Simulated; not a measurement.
# CH4ClFSi: vertical energies of changing the electron count, by script

What does it cost to change the electron count of CH4ClFSi? Aim: vertical energies of changing the electron count, for CH4ClFSi, run from a script. SMILES: FC([SiH3])Cl.

Program: an electronic-structure code through its Python package. Level of theory: B3LYP+D4/aug-cc-pVDZ. These are calculated values, not measurements.

**1. Starting point**

Bond lengths: F1–C2 1.312 Å, C2–Si3 1.812 Å, C2–Cl4 1.748 Å, C2–H5 1.099 Å, Si3–H6 1.518 Å, Si3–H7 1.530 Å, Si3–H8 1.443 Å. Angles: F1–C2–Si3 107.8°, F1–C2–Cl4 112.0°, F1–C2–H5 109.4°, Si3–C2–Cl4 109.3°, Si3–C2–H5 113.1°, Cl4–C2–H5 105.4°, C2–Si3–H6 111.3°, C2–Si3–H7 112.2°, C2–Si3–H8 115.9°, H6–Si3–H7 103.2°, H6–Si3–H8 106.8°, H7–Si3–H8 106.5°.

No structure file is read: the coordinates are typed or built in the script.

**2. The code**

ip.py reads:

```python
"""Vertical ionisation energy of CH4ClFSi."""

import dft as az


def single_point(molecule, charge=0, unpaired=0):
    calc = (
        molecule.calculation()
        .basis(gaussian="aug-cc-pVDZ")
        .functional("b3lyp", dispersion="d4")
    )
    if charge:
        calc = calc.charge(charge)
    if unpaired:
        calc = calc.spin("collinear", total=unpaired)
    return calc.run().report["free_energy_ev"]

geometry_ang = [
    ("F", (-1.4922, 1.0836, 0.1199)),
    ("C", (-0.4686, 0.6089, -0.55)),
    ("Si", (0.4534, -0.4922, 0.5548)),
    ("Cl", (-0.9712, -0.2839, -1.966)),
    ("H", (0.136, 1.4433, -0.9312)),
    ("H", (1.0, 0.2622, 1.7538)),
    ("H", (1.7129, -1.0551, -0.1079)),
    ("H", (-0.2781, -1.6241, 1.0708)),
]
mol = az.Crystal.molecule()
for symbol, xyz in geometry_ang:
    mol = mol.atom(symbol, xyz)

# delta-SCF style differences, no relaxation
parent = single_point(mol, 0, 0)
cation = single_point(mol, 1, 1)
print(f"E(N)   = {parent:.5f} eV")
print(f"E(N-1) = {cation:.5f} eV  (1 unpaired)")
print(f"vertical ionisation energy {cation - parent:.3f} eV")
```

**3. What the engine is handed**

The package turns the script's settings into the engine's input (first run):

```yaml
crystal:
  periodic: [false, false, false]
  atoms:
    - { symbol: F, position_ang: [-1.4922, 1.0836, 0.1199] }
    - { symbol: C, position_ang: [-0.4686, 0.6089, -0.55] }
    - { symbol: Si, position_ang: [0.4534, -0.4922, 0.5548] }
    - { symbol: Cl, position_ang: [-0.9712, -0.2839, -1.966] }
    - { symbol: H, position_ang: [0.136, 1.4433, -0.9312] }
    - { symbol: H, position_ang: [1.0, 0.2622, 1.7538] }
    - { symbol: H, position_ang: [1.7129, -1.0551, -0.1079] }
    - { symbol: H, position_ang: [-0.2781, -1.6241, 1.0708] }
basis:
  gaussian:
    orbitals: aug-cc-pVDZ
hamiltonian:
  xc: b3lyp
  dispersion: d4
```

**4. The run**

On the command line:

```bash
> python ip.py
```

The program printed:

```text
E(N)   = -24220.29400 eV
E(N-1) = -24209.51942 eV  (1 unpaired)
vertical ionisation energy 10.775 eV
```

Run time: 39 s. Hardware: 1 thread of Arm Neoverse V1, shared host; peak memory 0.53 GiB.

**5. What changed from run to run**

The engine's inputs for the other runs:

Run 2, against run 1:

```diff
@@ -17,0 +18,4 @@
+magnetization:
+  spin_polarized: true
+  initial_magnetization: 1.0
+total_charge: 1.0
```

**6. What each run gave**

One row for each of the 2 runs:

| run | system | unpaired or total moment | energy (eV) | <S²> | SCF cycles | CPU time (s) |
| --- | --- | --- | --- | --- | --- | --- |
| 1 | CH4ClFSi | not set | -24220.2940 | 0.00 | 16 | 6 |
| 2 | CH4ClFSi, charge +1 | 1 | -24209.5194 | 0.75 | 50 | 33 |

Totals carry meaning only in balanced differences at one level of theory.

**7. Summary of results**

| quantity | value |
| --- | --- |
| vertical ionisation energy | 10.775 eV |
| runs compared | 2 |

In words: The ionisation energy is a difference of two total energies at the neutral geometry. At this unrelaxed geometry removing an electron costs 10.77 eV. Reading the output:
- The geometry is a force-field or estimated start, not a minimum of this method, and the basis set is short of its limit. All parts are taken at fixed geometry, without zero-point energy. At an unrelaxed start these energies can be a whole eV from those at the minimum, and a small affinity can change sign.
- b3lyp holds the VWN-RPA fit, as in Gaussian; the form of ORCA and Turbomole is b3lyp5.
